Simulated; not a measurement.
# ThSb: a line through a two-coordinate scan

One line of a two-coordinate grid on ThSb (Fm-3m, No. 225; 2 atoms in the cell): strain +e along z and -e/2 along x and y is varied, at strain +e along x and -e along y = −7.50 %.

Computed with an electronic-structure code (DFT PBEsol, scalar-relativistic, plane waves, PAW, unless a step's input says otherwise).

1 further run of the same task is left out (set aside as unsound or not needed).

## 1. The starting structure

Symmetry: Fm-3m, No. 225, cubic system. Conventional cell: a = 6.294 Å, b = 6.294 Å, c = 6.294 Å, α = 90.00°, β = 90.00°, γ = 90.00°. Th (site symmetry m-3m) has 6 Sb at 3.15 Å as nearest neighbours. Sb (site symmetry m-3m) is surrounded by 6 Th at 3.15 Å.

Coordinates:

```
CELL_PARAMETERS angstrom
0.00000 3.14710 3.14710
3.14710 0.00000 3.14710
3.14710 3.14710 0.00000
ATOMIC_POSITIONS crystal
Th 0.50000 0.50000 0.50000
Sb 0.00000 0.00000 0.00000
```

It is the result of an earlier relaxation at this level (volume 31.17 Å³/atom; gap on the mesh: none (metal)).

## 2. The scan

The energy is mapped over two homogeneous strains (x along [1 0 0], y along [0 1 0], z along [0 0 1] of the conventional cell).

First coordinate, strain +e along x and -e along y: 9 values from −15.00 %. Second coordinate, strain +e along z and -e/2 along x and y: 9 values from −4 to 4 %.

Nothing else is relaxed (symmetry fixes all fractional coordinates). Energies count from the relaxed crystal. Points are written as (first, second).

## 3. Grid point (−7.50 %, −4 %)

Input file input.yaml:

```yaml
crystal:
  lattice:
    - [0.0, 3.446077329, 3.0212184803]
    - [2.9740119415, 0.0, 3.0212184803]
    - [2.9740119415, 3.446077329, 0.0]
  atoms:
    - { symbol: Th, position: [0.5, 0.5, 0.5] }
    - { symbol: Sb, position: [0.0, 0.0, 0.0] }
basis:
  ecutwfc: 420
kpoints:
  mp_grid: { grid: [12, 12, 12] }
hamiltonian:
  xc: pbesol
scf:
  occupations: { method: gaussian, width: 0.15 }
output:
  forces: true
  stress: true
  eigenvalues: true
```

The run is started by

```sh
$ dft run input.yaml --threads 2 --pin off --max-ram 5120MiB --backend cpu --events-out ev --progress --plain --runs-dir out
```

Output (excerpt; [...] marks lines left out):

```text
Warning: RAYON_NUM_THREADS=2 ignored (pool sized by the plan → 2); use --threads N
[...]
Pseudopotentials: kind: paw
Pseudopotential: Th, paw, valence charge 12, recommended cutoff 420 eV (normal), Th.paw
Pseudopotential: Sb, paw, valence charge 15, recommended cutoff 420 eV (normal), Sb.paw
Functional definition: PBEsol
[...]
Crystal: 2 atoms, lattice volume = 61.927 Å³
Basis set: ecut = 420 eV, 1213 PW (Γ), exchange–correlation on 64×60×64 points (8 copies of the dense FFT grid, shifted against one another)
Bands: 18, of which v1, the nominal top of the filled ones, is band 14 counted from 1 (13 counted from 0)
Symmetry: 8 space group operations
Space group: Fmmm (ITA 69), of the structure as read, at distance tolerance 4.0e-5 Å
k-points: 280 of 1728
[...]
SCF iter   1: F=—  HF=-19465.544706 eV  |F-HF|=—  |Δ(HF+E_count)|=         —  Δρ=2.65e-3  dr2=4.02e-3  ethr=1.77e-3  ⟨swp⟩=4.9  Hψ=22576  notcnv=0
[...]
SCF iter   6: F=-19465.542419 eV  HF=-19465.542419 eV  |F-HF|=8.18e-8  |Δ(HF+E_count)|=   6.08e-7  Δρ=1.48e-5  dr2=9.61e-8  ethr=3.70e-10  ⟨swp⟩=5.8  Hψ=28612  notcnv=0
[...]
SCF converged after 6 iterations
Free energy (F): -19465.542419 eV
[...]
E sigma→0 (E₀):  -19465.533945 eV
Entropy (-TS):   -0.016946 eV (-8.473 meV/atom)
Fermi energy:    13.104078 eV
[...]
--- Forces (eV/Å), atoms counted from 1 ---
  atom   1  Th     0.00000000     0.00000000     0.00000000
  atom   2  Sb     0.00000000     0.00000000     0.00000000
[...]
--- Stress (GPa, compression-positive) ---
       16.036423       0.000000      -0.000000
        0.000000     -11.407863      -0.000000
       -0.000000      -0.000000      10.744536
  P = ⅓ Tr σ = 5.1244 GPa (51.244 kbar)
--- Band table (eV; the first three rows and the last of 280) ---
  k-point 0: bands = ["-26.9292", "-15.4584", "-15.4467", "-15.4061", "-15.4039", "-15.3865", "-4.7931", "-4.7566", "-4.7463", "2.5409", "11.6982", "12.0598", "12.1534", "12.4297", "13.0388", "13.4625", "13.5844", "14.1279"]
[...]
```

It took 9.8 s on 2 threads of Arm Neoverse V1, shared host; peak memory 0.54 GiB.

On the map this point reads 240 meV/atom.

## 4. Grid point (−7.50 %, −3 %)

Changes to input.yaml since step 3:

```diff
@@ -2,5 +2,5 @@
   lattice:
-    - [0.0, 3.446077329, 3.0212184803]
-    - [2.9740119415, 0.0, 3.0212184803]
-    - [2.9740119415, 3.446077329, 0.0]
+    - [0.0, 3.4303418161, 3.0526895061]
+    - [2.9582764286, 0.0, 3.0526895061]
+    - [2.9582764286, 3.4303418161, 0.0]
   atoms:
```

The run is started by

```sh
$ dft run input.yaml --threads 2 --pin off --max-ram 5120MiB --backend cpu --events-out ev --progress --plain --runs-dir out
```

Output (excerpt; [...] marks lines left out):

```text
[...]
SCF converged after 6 iterations
Free energy (F): -19465.564258 eV
[...]
E sigma→0 (E₀):  -19465.555960 eV
Entropy (-TS):   -0.016596 eV (-8.298 meV/atom)
Fermi energy:    13.098344 eV
[...]
--- Forces (eV/Å), atoms counted from 1 ---
  atom   1  Th    -0.00000000     0.00000000     0.00000000
  atom   2  Sb     0.00000000     0.00000000     0.00000000
[...]
--- Stress (GPa, compression-positive) ---
       17.976239       0.000000      -0.000000
        0.000000     -11.165206      -0.000000
       -0.000000      -0.000000       7.636638
  P = ⅓ Tr σ = 4.8159 GPa (48.159 kbar)
--- Band table (eV; the first three rows and the last of 280) ---
  k-point 0: bands = ["-26.9431", "-15.4670", "-15.4512", "-15.4134", "-15.4094", "-15.3944", "-4.8222", "-4.7552", "-4.7521", "2.5387", "11.6989", "12.0033", "12.1855", "12.4573", "13.0873", "13.3720", "13.6152", "14.1166"]
[...]
```

Run time: 9.6 s. Hardware: 2 threads of Arm Neoverse V1, shared host; peak memory 0.54 GiB.

Energy on the map's scale: 229 meV/atom.

## 5. Point (−7.50 %, −2 %)

Changes to input.yaml since step 4:

```diff
@@ -2,5 +2,5 @@
   lattice:
-    - [0.0, 3.4303418161, 3.0526895061]
-    - [2.9582764286, 0.0, 3.0526895061]
-    - [2.9582764286, 3.4303418161, 0.0]
+    - [0.0, 3.4146063032, 3.0841605319]
+    - [2.9425409157, 0.0, 3.0841605319]
+    - [2.9425409157, 3.4146063032, 0.0]
   atoms:
```

The run is started by

```sh
$ dft run input.yaml --threads 2 --pin off --max-ram 5120MiB --backend cpu --events-out ev --progress --plain --runs-dir out
```

Output (excerpt; [...] marks lines left out):

```text
[...]
SCF converged after 7 iterations
Free energy (F): -19465.569348 eV
[...]
E sigma→0 (E₀):  -19465.561231 eV
Entropy (-TS):   -0.016235 eV (-8.117 meV/atom)
Fermi energy:    13.094948 eV
[...]
--- Forces (eV/Å), atoms counted from 1 ---
  atom   1  Th     0.00000000     0.00000000     0.00000000
  atom   2  Sb     0.00000000    -0.00000000     0.00000000
[...]
--- Stress (GPa, compression-positive) ---
       20.011054      -0.000000      -0.000000
       -0.000000     -10.879710      -0.000000
       -0.000000      -0.000000       4.832695
  P = ⅓ Tr σ = 4.6547 GPa (46.547 kbar)
--- Band table (eV; the first three rows and the last of 280) ---
  k-point 0: bands = ["-26.9525", "-15.4752", "-15.4547", "-15.4196", "-15.4141", "-15.4017", "-4.8477", "-4.7594", "-4.7468", "2.5370", "11.7005", "11.9527", "12.2194", "12.4883", "13.1373", "13.2859", "13.6497", "14.1094"]
[...]
```

Run time: 9.9 s. Hardware: 2 threads of Arm Neoverse V1, shared host; peak memory 0.54 GiB.

On the map this point reads 226 meV/atom.

## 6. The run at (−7.50 %, −1 %)

Changes to input.yaml since step 5:

```diff
@@ -2,5 +2,5 @@
   lattice:
-    - [0.0, 3.4146063032, 3.0841605319]
-    - [2.9425409157, 0.0, 3.0841605319]
-    - [2.9425409157, 3.4146063032, 0.0]
+    - [0.0, 3.3988707903, 3.1156315578]
+    - [2.9268054027, 0.0, 3.1156315578]
+    - [2.9268054027, 3.3988707903, 0.0]
   atoms:
```

The run is started by

```sh
$ dft run input.yaml --threads 2 --pin off --max-ram 5120MiB --backend cpu --events-out ev --progress --plain --runs-dir out
```

Output (excerpt; [...] marks lines left out):

```text
[...]
SCF converged after 6 iterations
Free energy (F): -19465.558739 eV
[...]
E sigma→0 (E₀):  -19465.550738 eV
Entropy (-TS):   -0.016003 eV (-8.001 meV/atom)
Fermi energy:    13.094000 eV
[...]
--- Forces (eV/Å), atoms counted from 1 ---
  atom   1  Th     0.00000000     0.00000000     0.00000000
  atom   2  Sb     0.00000000     0.00000000    -0.00000000
[...]
--- Stress (GPa, compression-positive) ---
       22.147695       0.000000       0.000000
        0.000000     -10.552656       0.000000
        0.000000       0.000000       2.309874
  P = ⅓ Tr σ = 4.6350 GPa (46.350 kbar)
--- Band table (eV; the first three rows and the last of 280) ---
  k-point 0: bands = ["-26.9574", "-15.4818", "-15.4563", "-15.4236", "-15.4170", "-15.4073", "-4.8697", "-4.7591", "-4.7407", "2.5358", "11.7030", "11.9077", "12.2552", "12.5227", "13.1889", "13.2042", "13.6879", "14.1064"]
[...]
```

Wall time 9.4 s (2 threads of Arm Neoverse V1, shared host); peak memory 0.54 GiB.

On the map this point reads 232 meV/atom.

## 7. Grid point (−7.50 %, 0 %)

Changes to input.yaml since step 6:

```diff
@@ -2,5 +2,5 @@
   lattice:
-    - [0.0, 3.3988707903, 3.1156315578]
-    - [2.9268054027, 0.0, 3.1156315578]
-    - [2.9268054027, 3.3988707903, 0.0]
+    - [0.0, 3.3831352774, 3.1471025836]
+    - [2.9110698898, 0.0, 3.1471025836]
+    - [2.9110698898, 3.3831352774, 0.0]
   atoms:
```

The run is started by

```sh
$ dft run input.yaml --threads 2 --pin off --max-ram 5120MiB --backend cpu --events-out ev --progress --plain --runs-dir out
```

Output (excerpt; [...] marks lines left out):

```text
Warning: RAYON_NUM_THREADS=2 ignored (pool sized by the plan → 2); use --threads N
[...]
[... 4 set-up lines as earlier in the session ...]
[...]
Crystal: 2 atoms, lattice volume = 61.989 Å³
Basis set: ecut = 420 eV, 1229 PW (Γ), exchange–correlation on 64×60×60 points (8 copies of the dense FFT grid, shifted against one another)
Bands: 18, of which v1, the nominal top of the filled ones, is band 14 counted from 1 (13 counted from 0)
[... 2 set-up lines as earlier in the session ...]
k-points: 280 of 1728
[...]
SCF iter   1: F=—  HF=-19465.534965 eV  |F-HF|=—  |Δ(HF+E_count)|=         —  Δρ=2.51e-3  dr2=2.71e-3  ethr=1.77e-3  ⟨swp⟩=4.9  Hψ=22728  notcnv=0
[...]
SCF iter   6: F=-19465.533367 eV  HF=-19465.533367 eV  |F-HF|=6.08e-8  |Δ(HF+E_count)|=   2.53e-7  Δρ=1.27e-5  dr2=7.49e-8  ethr=3.70e-10  ⟨swp⟩=5.4  Hψ=26984  notcnv=0
[...]
SCF converged after 6 iterations
Free energy (F): -19465.533367 eV
[...]
E sigma→0 (E₀):  -19465.525381 eV
Entropy (-TS):   -0.015972 eV (-7.986 meV/atom)
Fermi energy:    13.095310 eV
[...]
--- Forces (eV/Å), atoms counted from 1 ---
  atom   1  Th     0.00000000     0.00000000     0.00000000
  atom   2  Sb     0.00000000    -0.00000000     0.00000000
[...]
--- Stress (GPa, compression-positive) ---
       24.390913      -0.000000      -0.000000
       -0.000000     -10.191761      -0.000000
       -0.000000      -0.000000       0.052595
  P = ⅓ Tr σ = 4.7506 GPa (47.506 kbar)
--- Band table (eV; the first three rows and the last of 280) ---
  k-point 0: bands = ["-26.9576", "-15.4873", "-15.4568", "-15.4263", "-15.4187", "-15.4120", "-4.8880", "-4.7543", "-4.7332", "2.5351", "11.7064", "11.8680", "12.2931", "12.5605", "13.1269", "13.2423", "13.7297", "14.1076"]
[...]
```

Run time: 9.8 s. Hardware: 2 threads of Arm Neoverse V1, shared host; peak memory 0.54 GiB.

On the map this point reads 244 meV/atom.

## 8. The run at (−7.50 %, 1 %)

Changes to input.yaml since step 7:

```diff
@@ -2,5 +2,5 @@
   lattice:
-    - [0.0, 3.3831352774, 3.1471025836]
-    - [2.9110698898, 0.0, 3.1471025836]
-    - [2.9110698898, 3.3831352774, 0.0]
+    - [0.0, 3.3673997645, 3.1785736094]
+    - [2.8953343769, 0.0, 3.1785736094]
+    - [2.8953343769, 3.3673997645, 0.0]
   atoms:
```

The run is started by

```sh
$ dft run input.yaml --threads 2 --pin off --max-ram 5120MiB --backend cpu --events-out ev --progress --plain --runs-dir out
```

Output (excerpt; [...] marks lines left out):

```text
Warning: RAYON_NUM_THREADS=2 ignored (pool sized by the plan → 2); use --threads N
[...]
[... 4 set-up lines as earlier in the session ...]
[...]
Crystal: 2 atoms, lattice volume = 61.981 Å³
Basis set: ecut = 420 eV, 1229 PW (Γ), exchange–correlation on 64×60×60 points (8 copies of the dense FFT grid, shifted against one another)
Bands: 18, of which v1, the nominal top of the filled ones, is band 14 counted from 1 (13 counted from 0)
[... 2 set-up lines as earlier in the session ...]
k-points: 280 of 1728
[...]
SCF iter   1: F=—  HF=-19465.495491 eV  |F-HF|=—  |Δ(HF+E_count)|=         —  Δρ=2.50e-3  dr2=2.37e-3  ethr=1.77e-3  ⟨swp⟩=4.9  Hψ=22784  notcnv=0
[...]
SCF iter   6: F=-19465.494072 eV  HF=-19465.494072 eV  |F-HF|=4.97e-8  |Δ(HF+E_count)|=   1.70e-7  Δρ=1.15e-5  dr2=6.35e-8  ethr=3.70e-10  ⟨swp⟩=5.7  Hψ=26249  notcnv=0
[...]
SCF converged after 6 iterations
Free energy (F): -19465.494072 eV
[...]
E sigma→0 (E₀):  -19465.486020 eV
Entropy (-TS):   -0.016104 eV (-8.052 meV/atom)
Fermi energy:    13.098646 eV
[...]
--- Forces (eV/Å), atoms counted from 1 ---
  atom   1  Th     0.00000000     0.00000000     0.00000000
  atom   2  Sb     0.00000000     0.00000000     0.00000000
[...]
--- Stress (GPa, compression-positive) ---
       26.746372       0.000000       0.000000
        0.000000      -9.802644       0.000000
        0.000000       0.000000      -1.956202
  P = ⅓ Tr σ = 4.9958 GPa (49.958 kbar)
--- Band table (eV; the first three rows and the last of 280) ---
  k-point 0: bands = ["-26.9533", "-15.4917", "-15.4560", "-15.4274", "-15.4190", "-15.4155", "-4.9029", "-4.7451", "-4.7242", "2.5349", "11.7109", "11.8332", "12.3332", "12.6017", "13.0539", "13.2973", "13.7750", "14.0398"]
[...]
```

Run time: 9.2 s. Hardware: 2 threads of Arm Neoverse V1, shared host; peak memory 0.54 GiB.

Energy on the map's scale: 264 meV/atom.

(Part 1 of 2 ends here.)
